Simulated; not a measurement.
# HfHg3: one candidate structure, part 3 of 3

Aim: relax HfHg3 from this start, A15 type (Pm-3n, No. 223), and see where it ends.

DFT PBE, scalar-relativistic, plane waves, PAW. Earlier steps stand in the parts before.

### 4 The relaxation

input.yaml

```yaml
crystal:
  lattice:
    - [5.6863610777, 0.0, 0.0]
    - [0.0, 5.6863610777, 0.0]
    - [0.0, 0.0, 5.6863610777]
  atoms:
    - { symbol: Hf, position: [0.0, 0.0, 0.0] }
    - { symbol: Hf, position: [0.5, 0.5, 0.5] }
    - { symbol: Hg, position: [0.0, 0.5, 0.25] }
    - { symbol: Hg, position: [0.0, 0.5, 0.75] }
    - { symbol: Hg, position: [0.25, 0.0, 0.5] }
    - { symbol: Hg, position: [0.75, 0.0, 0.5] }
    - { symbol: Hg, position: [0.5, 0.75, 0.0] }
    - { symbol: Hg, position: [0.5, 0.25, 0.0] }
basis:
  ecutwfc: 420
kpoints:
  mp_grid: { grid: [8, 8, 8] }
hamiltonian:
  xc: pbe
scf:
  occupations: { method: gaussian, width: 0.1 }
output:
  forces: true
  stress: true
  eigenvalues: true
relax:
  adjacent_minimum: "off"
  f_tol: 0.01
  max_steps: 80
  cell: { stress_tol: 0.05 }
```

Run with:

```
> dft run input.yaml --threads 1 --pin off --max-ram 2560MiB --backend cpu --events-out ev --progress --plain --runs-dir out
```

What it wrote:

```text
Warning: RAYON_NUM_THREADS=1 ignored (pool sized by the plan → 1); use --threads N
Engine: dft, x86_64-unknown-linux-gnu
Pseudopotentials: kind: paw
Pseudopotential: Hf, paw, valence charge 26, recommended cutoff 420 eV (normal), Hf.paw
Pseudopotential: Hg, paw, valence charge 20, recommended cutoff 420 eV (normal), Hg.paw
Functional definition: PBE
  parameter kappa = 0.804
  parameter beta = 0.06672455060314922
  exchange = pbe_x(kappa = kappa, mu = beta*pi^2/3)
  correlation = pbe_c(beta = beta)
Crystal: 8 atoms, lattice volume = 183.867 Å³
Basis set: ecut = 420 eV, 3695 PW (Γ), exchange–correlation on 80×80×80 points (8 copies of the dense FFT grid, shifted against one another)
Bands: 104, of which v1, the nominal top of the filled ones, is band 86 counted from 1 (85 counted from 0)
Symmetry: 48 space group operations
Space group: Pm-3n (ITA 223), of the structure as read, at distance tolerance 5.7e-5 Å
k-points: 35 of 512
Non-local potential: Hf, projectors of the file, l = 0: 3, l = 1: 2, l = 2: 2, l = 3: 3
Non-local potential: Hg, projectors of the file, l = 0: 3, l = 1: 2, l = 2: 2, l = 3: 1
PAW form: soft (Blöchl's): semilocal exchange-correlation on the pseudo side does not see the compensation charge
PAW one-centre angular grid: Hf, 590 points (default); XC on 64 Gauss nodes
PAW one-centre angular grid: Hg, 590 points (default); XC on 64 Gauss nodes
Initial density: superposition of atomic densities (neutral atoms: chi_scale 0, normalization atom), corrected by the library's trained network
Initial wavefunctions: pseudopotential atomic-orbital guess
Functional: x = pbe(κ = 0.804, μ = 0.2195149727645171), c = pbe(β = 0.06672455060314922)
SCF iter   1: F=—  HF=-114321.316321 eV  |F-HF|=—  |Δ(HF+E_count)|=         —  Δρ=3.15e-3  dr2=2.38e-2  ethr=1.77e-3  ⟨swp⟩=5.2  Hψ=11576  notcnv=0  defer=91
preconditioner: auto → Kerker (q_TF=auto, 2.698 Å⁻¹)  [metal: Δε(μ)=0.015 eV  Ē_g=11.467 eV  σ=0.100 eV  W_gap=0.09  n_scr=56 (ndim 8)  ℏωp=28.5 eV  f_vac=0.000  D(μ)=5.11/eV (n_scr^D=32)]
SCF iter   2: F=—  HF=-114321.317569 eV  |F-HF|=—  |Δ(HF+E_count)|=   1.25e-3  Δρ=1.91e-3  dr2=9.15e-3  ethr=1.38e-5  ⟨swp⟩=2.1  Hψ=5311  notcnv=0  defer=100
SCF iter   3: F=—  HF=-114321.316798 eV  |F-HF|=—  |Δ(HF+E_count)|=   7.71e-4  Δρ=4.20e-4  dr2=4.40e-4  ethr=5.32e-6  ⟨swp⟩=2.0  Hψ=5214  notcnv=0  defer=100
SCF iter   4: F=—  HF=-114321.316294 eV  |F-HF|=—  |Δ(HF+E_count)|=   5.04e-4  Δρ=2.15e-4  dr2=4.42e-5  ethr=2.56e-7  ⟨swp⟩=2.0  Hψ=5521  notcnv=0  defer=100
SCF iter   5: F=—  HF=-114321.316443 eV  |F-HF|=—  |Δ(HF+E_count)|=   1.49e-4  Δρ=5.32e-5  dr2=3.16e-6  ethr=2.57e-8  ⟨swp⟩=2.0  Hψ=5720  notcnv=0  defer=100
SCF iter   6: F=—  HF=-114321.316443 eV  |F-HF|=—  |Δ(HF+E_count)|=   2.63e-8  Δρ=1.01e-5  dr2=1.32e-7  ethr=1.84e-9  ⟨swp⟩=2.0  Hψ=5511  notcnv=0  defer=100
SCF iter   7: F=-114321.316443 eV  HF=-114321.316443 eV  |F-HF|=2.36e-8  |Δ(HF+E_count)|=   1.36e-7  Δρ=3.88e-6  dr2=2.63e-8  ethr=5.81e-11  ⟨swp⟩=8.9  Hψ=14203  notcnv=0
SCF 1 converged in 7 iterations: F = -114321.316443 eV  dr2 = 2.63e-8
relax step   1: F+E_penalty+E_count = -114321.31644298 eV  Δ(F+E_penalty+E_count) = +0.000e0 eV  max|allowed force component| = 1.778e-17 eV/Å  Δτ_max = 0.0000 Å  P = +0.106 GPa  Ω = 183.867 Å³  (7 SCF iters, dr2 threshold 1.00e-7 eV, accepted)
Crystal: 8 atoms, lattice volume = 184.385 Å³
Initial density: handed on by an earlier stage of this run
Initial wavefunctions: those handed on with the density
iter 1 solved again at ethr=4.26e-7 eV; its pass at ethr=3.10e-3 eV (dr2=7.33e-4 eV) is discarded
SCF iter   1: F=—  HF=-114321.316374 eV  |F-HF|=—  |Δ(HF+E_count)|=         —  Δρ=3.91e-4  dr2=8.10e-4  ethr=4.26e-7  ⟨swp⟩=2.3  Hψ=12029  notcnv=0
preconditioner: auto → Kerker (q_TF=auto, 2.697 Å⁻¹)  [metal: Δε(μ)=0.014 eV  Ē_g=11.447 eV  σ=0.100 eV  W_gap=0.08  n_scr=56 (ndim 8)  ℏωp=28.4 eV  f_vac=0.000  D(μ)=5.20/eV (n_scr^D=32)]
SCF iter   2: F=—  HF=-114321.316281 eV  |F-HF|=—  |Δ(HF+E_count)|=   9.25e-5  Δρ=2.25e-4  dr2=2.98e-4  ethr=4.26e-7  ⟨swp⟩=1.3  Hψ=3651  notcnv=0
SCF iter   3: F=—  HF=-114321.316221 eV  |F-HF|=—  |Δ(HF+E_count)|=   6.07e-5  Δρ=5.92e-5  dr2=1.48e-5  ethr=1.73e-7  ⟨swp⟩=2.0  Hψ=5493  notcnv=0
SCF iter   4: F=—  HF=-114321.316291 eV  |F-HF|=—  |Δ(HF+E_count)|=   7.01e-5  Δρ=2.95e-5  dr2=1.68e-6  ethr=8.62e-9  ⟨swp⟩=2.0  Hψ=5817  notcnv=0
SCF iter   5: F=—  HF=-114321.316291 eV  |F-HF|=—  |Δ(HF+E_count)|=   9.19e-8  Δρ=9.68e-6  dr2=1.43e-7  ethr=9.79e-10  ⟨swp⟩=2.0  Hψ=5811  notcnv=0
SCF iter   6: F=-114321.316291 eV  HF=-114321.316291 eV  |F-HF|=6.36e-9  |Δ(HF+E_count)|=   3.92e-8  Δρ=2.69e-6  dr2=1.86e-8  ethr=1.64e-11  ⟨swp⟩=4.0  Hψ=12322  notcnv=0
SCF 2 converged in 6 iterations: F = -114321.316291 eV  dr2 = 1.86e-8
relax step   2: F+E_penalty+E_count = -114321.31629090 eV  Δ(F+E_penalty+E_count) = +1.521e-4 eV  max|allowed force component| = 2.797e-17 eV/Å  Δτ_max = 0.0000 Å  P = -0.096 GPa  Ω = 184.385 Å³  energy of the carried Pulay correction = -1.668e-4 eV  (6 SCF iters, dr2 threshold 2.82e-8 eV, accepted)
Crystal: 8 atoms, lattice volume = 184.138 Å³
iter 1 solved again at ethr=9.51e-8 eV; its pass at ethr=3.10e-3 eV (dr2=1.64e-4 eV) is discarded
SCF iter   1: F=—  HF=-114321.316392 eV  |F-HF|=—  |Δ(HF+E_count)|=         —  Δρ=1.84e-4  dr2=1.79e-4  ethr=9.51e-8  ⟨swp⟩=2.3  Hψ=12029  notcnv=0
preconditioner: auto → Kerker (q_TF=auto, 2.697 Å⁻¹)  [metal: Δε(μ)=0.013 eV  Ē_g=11.449 eV  σ=0.100 eV  W_gap=0.07  n_scr=56 (ndim 8)  ℏωp=28.4 eV  f_vac=0.000  D(μ)=5.23/eV (n_scr^D=32)]
SCF iter   2: F=—  HF=-114321.316380 eV  |F-HF|=—  |Δ(HF+E_count)|=   1.11e-5  Δρ=1.06e-4  dr2=6.55e-5  ethr=9.51e-8  ⟨swp⟩=1.3  Hψ=3654  notcnv=0
SCF iter   3: F=—  HF=-114321.316438 eV  |F-HF|=—  |Δ(HF+E_count)|=   5.79e-5  Δρ=2.89e-5  dr2=3.49e-6  ethr=3.81e-8  ⟨swp⟩=2.0  Hψ=5493  notcnv=0
SCF iter   4: F=—  HF=-114321.316445 eV  |F-HF|=—  |Δ(HF+E_count)|=   6.72e-6  Δρ=1.41e-5  dr2=3.85e-7  ethr=2.03e-9  ⟨swp⟩=2.0  Hψ=5823  notcnv=0
SCF iter   5: F=—  HF=-114321.316445 eV  |F-HF|=—  |Δ(HF+E_count)|=   3.10e-8  Δρ=4.47e-6  dr2=2.97e-8  ethr=2.24e-10  ⟨swp⟩=2.0  Hψ=5811  notcnv=0
SCF iter   6: F=-114321.316445 eV  HF=-114321.316445 eV  |F-HF|=1.34e-9  |Δ(HF+E_count)|=   8.56e-9  Δρ=1.26e-6  dr2=4.02e-9  ethr=1.35e-11  ⟨swp⟩=3.8  Hψ=10681  notcnv=0
SCF 3 converged in 6 iterations: F = -114321.316445 eV  dr2 = 4.02e-9
relax step   3: F+E_penalty+E_count = -114321.31644510 eV  Δ(F+E_penalty+E_count) = -1.542e-4 eV  max|allowed force component| = 3.874e-17 eV/Å  Δτ_max = 0.0000 Å  P = -0.000 GPa  Ω = 184.138 Å³  energy of the carried Pulay correction = -8.739e-5 eV  (6 SCF iters, dr2 threshold 2.32e-8 eV, accepted)
Initial wavefunctions: pseudopotential atomic-orbital guess (no wavefunctions were taken with the density)
iter 1 solved again at ethr=1.85e-8 eV; its pass at ethr=3.10e-3 eV (dr2=3.17e-5 eV) is discarded
SCF iter   1: F=—  HF=-114321.316436 eV  |F-HF|=—  |Δ(HF+E_count)|=         —  Δρ=4.23e-6  dr2=1.01e-8  ethr=1.85e-8  ⟨swp⟩=3.7  Hψ=21182  notcnv=0
preconditioner: auto → Kerker (q_TF=auto, 2.697 Å⁻¹)  [metal: Δε(μ)=0.013 eV  Ē_g=11.451 eV  σ=0.100 eV  W_gap=0.07  n_scr=56 (ndim 8)  ℏωp=28.4 eV  f_vac=0.000  D(μ)=5.22/eV (n_scr^D=32)]
SCF iter   2: F=—  HF=-114321.316534 eV  |F-HF|=—  |Δ(HF+E_count)|=   9.76e-5  Δρ=2.28e-6  dr2=4.21e-9  ethr=5.89e-12  ⟨swp⟩=2.9  Hψ=6932  notcnv=0
SCF iter   3: F=—  HF=-114321.316534 eV  |F-HF|=—  |Δ(HF+E_count)|=  9.31e-10  Δρ=7.63e-7  dr2=6.99e-10  ethr=2.45e-12  ⟨swp⟩=2.4  Hψ=6052  notcnv=0
SCF iter   4: F=—  HF=-114321.316534 eV  |F-HF|=—  |Δ(HF+E_count)|=    0.00e0  Δρ=2.99e-7  dr2=2.46e-10  ethr=1.00e-12  ⟨swp⟩=2.0  Hψ=4410  notcnv=0
iter 5 did not close the SCF: its close was put off for the readings that it lacked (scf_convergence_deferred on its scf_iter line)
SCF iter   5: F=-114321.316534 eV  HF=-114321.316534 eV  |F-HF|=0.00e0  |Δ(HF+E_count)|=  7.28e-11  Δρ=1.37e-7  dr2=2.32e-11  ethr=1.00e-12  ⟨swp⟩=1.0  Hψ=3640  notcnv=0
SCF iter   6: F=-114321.316534 eV  HF=-114321.316534 eV  |F-HF|=1.46e-11  |Δ(HF+E_count)|=    0.00e0  Δρ=4.43e-8  dr2=3.71e-12  ethr=1.00e-12  ⟨swp⟩=2.3  Hψ=9870  notcnv=0
SCF 4 converged in 6 iterations: F = -114321.316534 eV  dr2 = 3.71e-12
relax step   4: F+E_penalty+E_count = -114321.31653406 eV  Δ(F+E_penalty+E_count) = -8.896e-5 eV  max|allowed force component| = 4.250e-17 eV/Å  Δτ_max = 0.0000 Å  P = -0.001 GPa  Ω = 184.138 Å³  stress off target by 5.91e-4 GPa  SCF on the basis re-selected at this cell (its energy is not comparable with the rows above)  (6 SCF iters)
basis re-selected at this cell: Δ(F+E_penalty+E_count) = -8.896e-5 eV, ΔP = -0.000 GPa vs the last step (what re-selecting the basis moved, of the pressure what is left beyond the Pulay correction that the steps carried, after the strain that the cell walked since its last selection, with what the two solves' SCF thresholds leave and, on support functions, any second-order correction that the steps lacked; it is no measure of the basis error at this ecutwfc). This SCF's stress stands 5.91e-4 GPa from its target on what of the cell is left free (relax.cell.stress_tol is 5.00e-2 GPa) and its largest allowed force component is 4.25e-17 eV/Å (relax.f_tol is 1.00e-2 eV/Å): within both
SCF converged after 6 iterations
Free energy (F): -114321.316534 eV
Harris-Foulkes:  -114321.316534 eV  (|F-HF|=1.46e-11)
Internal energy: -114321.290438 eV  (E = F + TS)
E sigma→0 (E₀):  -114321.303486 eV
Entropy (-TS):   -0.026097 eV (-3.262 meV/atom)
Fermi energy:    16.894375 eV
--- Per-component energies (eV) ---
  E_band       = -2302.785101
  E_kinetic    = 4463.010730
  E_local      = -25415.643777  (includes V_loc(G=0)·N_el)
  E_nonlocal   = -2065.289006
  E_hartree    = 11305.384979
  E_xc         = -1923.421505
  E_vxc        = -2107.599459  (∫ρ·V_xc dr)
  E_paw        = -73512.891705  (= ΣΔE_a)
  E_vpaw       = 211.960731  (= ΣTr[D̂ρ^β])
  E_aug_tail   = 0.005654  (compensation charges beyond the density's cutoff)
  E_ewald      = -27172.445806
  E_smearing   = -0.026097  (= −TS)
  E_closure    = 0.000000  (closes the sum)
  Σ components = -114321.316534   (vs F -114321.316534, Δ=0.00e0)
--- Forces (eV/Å), atoms counted from 1 ---
  atom   1  Hf     0.00000000    -0.00000000    -0.00000000
  atom   2  Hf     0.00000000     0.00000000    -0.00000000
  atom   3  Hg    -0.00000000     0.00000000    -0.00000000
  atom   4  Hg     0.00000000    -0.00000000     0.00000000
  atom   5  Hg     0.00000000     0.00000000    -0.00000000
  atom   6  Hg    -0.00000000    -0.00000000    -0.00000000
  atom   7  Hg    -0.00000000    -0.00000000     0.00000000
  atom   8  Hg     0.00000000    -0.00000000    -0.00000000
  max |Σ_I F_I| component: 2.08e-17 eV/Å
--- Stress (GPa, compression-positive) ---
       -0.000591       0.000000      -0.000000
        0.000000      -0.000591      -0.000000
       -0.000000      -0.000000      -0.000591
  P = ⅓ Tr σ = -0.0006 GPa (-0.006 kbar)
--- Band table (eV; the first three rows and the last of 35) ---
  k-point 0: bands = ["-98.4686", "-98.4684", "-98.4684", "-98.4653", "-98.4653", "-98.4653", "-46.9670", "-46.9670", "-46.9647", "-46.8957", "-46.8957", "-46.8957", "-46.8881", "-46.8881", "-46.8881", "-46.8852", "-46.8852", "-46.8852", "-46.8831", "-46.8831", "-46.8831", "-46.8721", "-46.8721", "-46.8721", "-46.6659", "-46.6651", "-15.2502", "-15.2502", "-15.2502", "-15.2478", "-15.2478", "-15.2478", "3.3530", "3.3537", "3.3537", "3.3537", "3.3541", "3.3541", "3.3541", "3.3560", "3.3564", "3.3564", "3.3564", "3.3579", "3.3579", "3.3579", "7.3089", "8.0371", "8.0371", "8.5053", "8.6650", "8.6650", "8.6650", "9.0326", "9.0937", "9.0937", "9.0937", "9.1945", "9.4130", "9.4130", "9.4629", "9.4629", "9.4629", "9.9041", "9.9041", "9.9041", "10.1884", "10.1884", "10.2990", "10.2990", "10.2990", "10.3015", "10.3015", "10.3015", "10.3328", "10.3328", "10.3328", "12.0661", "12.0661", "14.3996", "14.3996", "14.3996", "15.8936", "15.9592", "15.9592", "16.4144", "16.4144", "16.4144", "17.3679", "17.3679", "17.3679", "18.3639", "18.3639", "18.3639", "20.0154", "20.0154", "20.9732", "20.9732", "20.9732", "21.1035", "21.1035", "21.3719", "23.8455", "24.2399"]
  k-point 1: bands = ["-98.4686", "-98.4684", "-98.4683", "-98.4654", "-98.4653", "-98.4653", "-46.9669", "-46.9659", "-46.9623", "-46.8956", "-46.8956", "-46.8955", "-46.8885", "-46.8882", "-46.8882", "-46.8851", "-46.8851", "-46.8851", "-46.8833", "-46.8833", "-46.8832", "-46.8757", "-46.8721", "-46.8721", "-46.6658", "-46.6650", "-15.2502", "-15.2500", "-15.2500", "-15.2480", "-15.2478", "-15.2478", "3.3532", "3.3537", "3.3538", "3.3538", "3.3540", "3.3541", "3.3541", "3.3559", "3.3564", "3.3564", "3.3564", "3.3578", "3.3578", "3.3578", "7.3902", "8.0340", "8.1035", "8.5381", "8.6213", "8.6875", "8.6875", "9.0356", "9.1084", "9.1103", "9.1103", "9.2082", "9.4158", "9.4317", "9.4317", "9.4452", "9.4605", "9.8849", "9.8980", "9.8980", "10.1523", "10.1668", "10.1839", "10.1839", "10.2512", "10.3004", "10.3004", "10.3169", "10.3242", "10.4327", "10.4327", "11.8268", "12.1213", "14.2299", "14.4340", "14.4340", "15.4688", "16.0581", "16.2061", "16.2061", "16.4239", "16.4597", "17.3416", "17.4710", "17.4710", "18.6369", "18.6625", "18.6625", "19.5085", "20.0545", "20.2420", "20.7702", "20.7702", "21.2519", "21.2871", "22.7278", "23.6216", "24.2375"]
  k-point 2: bands = ["-98.4686", "-98.4684", "-98.4680", "-98.4658", "-98.4653", "-98.4653", "-46.9668", "-46.9658", "-46.9524", "-46.8952", "-46.8952", "-46.8948", "-46.8896", "-46.8883", "-46.8883", "-46.8859", "-46.8851", "-46.8851", "-46.8849", "-46.8835", "-46.8835", "-46.8834", "-46.8721", "-46.8721", "-46.6655", "-46.6649", "-15.2503", "-15.2497", "-15.2497", "-15.2486", "-15.2480", "-15.2480", "3.3536", "3.3536", "3.3538", "3.3539", "3.3539", "3.3543", "3.3543", "3.3557", "3.3566", "3.3566", "3.3566", "3.3577", "3.3577", "3.3577", "7.6020", "8.0245", "8.2844", "8.5670", "8.6622", "8.7448", "8.7448", "8.9153", "9.1627", "9.1627", "9.2349", "9.2469", "9.3580", "9.3580", "9.4291", "9.4488", "9.5088", "9.8335", "9.8764", "9.8764", "10.0265", "10.0295", "10.0295", "10.0940", "10.1229", "10.3031", "10.3031", "10.3442", "10.3578", "10.5357", "10.5357", "11.1715", "12.2891", "14.2415", "14.5349", "14.5349", "14.6592", "15.7967", "15.7967", "16.3117", "16.5850", "17.2094", "17.2619", "17.7756", "17.7756", "18.1701", "18.9784", "19.3072", "19.3072", "19.9731", "20.2803", "20.2803", "20.7880", "21.2604", "21.7782", "23.4536", "24.2442", "24.2679"]
  k-point 34: bands = ["-98.4669", "-98.4669", "-98.4669", "-98.4669", "-98.4669", "-98.4669", "-46.9193", "-46.9193", "-46.9193", "-46.9193", "-46.9193", "-46.9193", "-46.8944", "-46.8944", "-46.8878", "-46.8878", "-46.8878", "-46.8878", "-46.8878", "-46.8878", "-46.8859", "-46.8859", "-46.8859", "-46.8859", "-46.6638", "-46.6638", "-15.2495", "-15.2495", "-15.2495", "-15.2495", "-15.2495", "-15.2495", "3.3543", "3.3543", "3.3543", "3.3543", "3.3543", "3.3543", "3.3550", "3.3550", "3.3571", "3.3571", "3.3571", "3.3571", "3.3571", "3.3571", "9.1707", "9.1707", "9.1707", "9.1707", "9.1707", "9.1707", "9.2610", "9.2610", "9.2610", "9.2610", "9.2610", "9.2610", "9.3253", "9.3253", "9.3791", "9.3791", "9.3791", "9.3791", "9.5470", "9.5470", "9.5470", "9.5470", "9.5470", "9.5470", "9.9785", "9.9785", "9.9785", "9.9785", "9.9785", "9.9785", "11.8402", "11.8402", "11.8402", "11.8402", "11.8402", "11.8402", "13.9075", "13.9075", "17.4231", "17.4231", "17.4231", "17.4231", "18.3407", "18.3407", "18.3407", "18.3407", "18.3407", "18.3407", "21.8249", "21.8249", "21.8249", "21.8249", "21.8249", "21.8249", "24.7967", "24.7967", "24.9409", "24.9409"]
--- Relaxed structure (3 steps of the walk, 3 accepted, 1 SCFs on fresh bases) ---
  F+E_penalty+E_count = -114321.31653406 eV   max|allowed force component| = 4.250e-17 eV/Å   (the final SCF, on the basis selected at the relaxed cell)
  cell:  # Å, volume = 184.1384 Å³
    - [5.689159838368623, -2.728400754548584e-34, 4.81482486096809e-35]
    - [-2.728400754548584e-34, 5.689159838368623, 2.407412430484045e-35]
    - [8.024708101613482e-35, 2.407412430484045e-35, 5.689159838368623]
  atoms:
    - { symbol: Hf, position: [-9.225852614255304e-35, 1.1135410062616913e-36, 5.953585578032819e-36] }
    - { symbol: Hf, position: [0.5, 0.5, 0.5] }
    - { symbol: Hg, position: [1.7375649761073561e-34, 0.5, 0.25] }
    - { symbol: Hg, position: [1.7657893818106228e-34, 0.5, 0.7500000000000001] }
    - { symbol: Hg, position: [0.25, -9.823416203754156e-36, 0.5] }
    - { symbol: Hg, position: [0.7500000000000001, 7.111227218205865e-36, 0.5] }
    - { symbol: Hg, position: [0.5, 0.7500000000000001, -4.277761489401361e-36] }
    - { symbol: Hg, position: [0.5, 0.25, 4.8951703641603184e-36] }
```

Run time: 4.7 min. Hardware: 1 thread of AMD EPYC 7R43 (Zen 3), shared host; peak memory 0.79 GiB.

Step by step:

```
step  E - E(step 1) (eV/cell)  largest force component (eV/Å)  pressure (GPa)  volume (Å³)
   1                   0.0000                          0.0000            0.11       183.87
   2                   0.0002                          0.0000           -0.10       184.39
   3                   0.0000                          0.0000            0.00       184.14
   4                  -0.0001                          0.0000            0.00       184.14
```

Step 1 is the start. Step 4 repeats the geometry before it on a plane-wave basis chosen anew for that cell, so its energy need not be comparable with the rows above.

|  | before | after | change |
| --- | --- | --- | --- |
| a (Å) | 5.686 | 5.689 | 0.0 % |
| b (Å) | 5.686 | 5.689 | 0.0 % |
| c (Å) | 5.686 | 5.689 | 0.0 % |
| volume (Å³/atom) | 22.98 | 23.02 | +0.1 % |
| shortest distance (Å) | 2.843 | 2.845 | 0.0 % |
| space group (0.01 Å) | Pm-3n | Pm-3n | same |

The run keeps the 48 symmetry operations of the start, so it could not have lowered the symmetry.

### 5 Results

What follows sums up all 3 parts. Changes of volume or cell count from the first structure of part 1.

Formation energies count from the elements, computed with the same settings in runs not shown here.

| quantity | value |
| --- | --- |
| cell | a = 5.689 Å, b = 5.689 Å, c = 5.689 Å, α = 90.00°, β = 90.00°, γ = 90.00° |
| space group | Pm-3n (No. 223) |
| volume | 23.02 Å³/atom |
| gap on the mesh | none (metal) |
| formation energy from the elements | +0.259 eV/atom |

In words: The space group stayed Pm-3n, and from the first guess the volume went from 24.56 to 23.02 Å³/atom. The formation energy of +0.26 eV/atom is positive, so the elements lie lower than this structure; another structure of the compound can lie lower. The runs treat Hf, Hg without spin-orbit coupling.
